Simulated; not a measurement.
Task: energies of removing a hydrogen of CH6BNSi, SMILES B1CN[SiH2]1, with the DFT code, driven from Python. Give the script and its output. Level of theory (for the species named): r2scan0, cc-pVDZ basis, multiplicity 1.

```xyz
10

B     0.8492    0.0726   -0.9405
C     0.8459   -0.3783    0.5937
N    -0.5095   -0.0219    1.0907
Si   -0.8897    0.6979   -0.4366
H     1.2161   -0.3573   -1.9724
H     1.0392   -1.4548    0.6557
H     1.6580    0.1855    1.1564
H    -0.9948   -0.8853    1.2091
H    -1.0925    2.1654   -0.2955
H    -2.0386   -0.0749   -1.0577
```

Script `bde.py`:
```python
# -*- coding: utf-8 -*-
import dft as az

BASIS = 'cc-pVDZ'
XC = 'R2SCAN0'


def energy(molecule, charge=0, unpaired=0):
    calc = molecule.calculation().basis(gaussian=BASIS).functional(XC)
    if charge:
        calc = calc.charge(charge)
    if unpaired:
        calc = calc.spin('collinear', total=unpaired)
    return calc.run(threads=1, pin='off').report['free_energy_ev']

def without(molecule, index):
    rest = az.Crystal.molecule()
    for i, site in enumerate(molecule.cartesian_sites):
        if i != index:
            rest = rest.atom(site.symbol, site.position_ang)
    return rest

geometry_ang = [
    ('B', (0.8492, 0.0726, -0.9405)),
    ('C', (0.8459, -0.3783, 0.5937)),
    ('N', (-0.5095, -0.0219, 1.0907)),
    ('Si', (-0.8897, 0.6979, -0.4366)),
    ('H', (1.2161, -0.3573, -1.9724)),
    ('H', (1.0392, -1.4548, 0.6557)),
    ('H', (1.658, 0.1855, 1.1564)),
    ('H', (-0.9948, -0.8853, 1.2091)),
    ('H', (-1.0925, 2.1654, -0.2955)),
    ('H', (-2.0386, -0.0749, -1.0577)),
]
system = az.Crystal.molecule()
for symbol, xyz in geometry_ang:
    system = system.atom(symbol, xyz)

whole = energy(system, 0)
hydrogen = energy(az.Crystal.molecule().atom('H', (0, 0, 0)), 0, 1)
print(f'E(molecule) = {whole:.5f} eV, E(H) = {hydrogen:.5f} eV')
for index in [4, 6, 7]:
    radical = energy(without(system, index), 0, 1)
    print(f'H{index}: homolysis {96.485332 * (radical + hydrogen - whole):.1f} kJ/mol')
    anion = energy(without(system, index), -1)
    print(f'H{index}: loss of a proton {96.485332 * (anion - whole):.1f} kJ/mol')
```

```console
$ python bde.py
E(molecule) = -11173.35175 eV, E(H) = -13.58463 eV
H4: homolysis 412.7 kJ/mol
H4: loss of a proton 1738.5 kJ/mol
H6: homolysis 369.4 kJ/mol
H6: loss of a proton 1594.5 kJ/mol
H7: homolysis 424.3 kJ/mol
H7: loss of a proton 1661.8 kJ/mol
```

Caveats:
- Total energies depend on the basis set; only differences at equal settings carry meaning.
- The geometry is a force-field or estimated start, not a minimum of this method, and the basis set is short of its limit. All parts are taken at fixed geometry, without zero-point energy.
- Anions want diffuse functions, which this basis lacks.
- Finished in 64 s on 1 thread of Arm Neoverse V1, on a shared host, peak memory 0.3 GiB.

(A comment or docstring line of the script was reworded after the run, the code is as it ran; lines on the test bed's own set-up are left out of the output.)
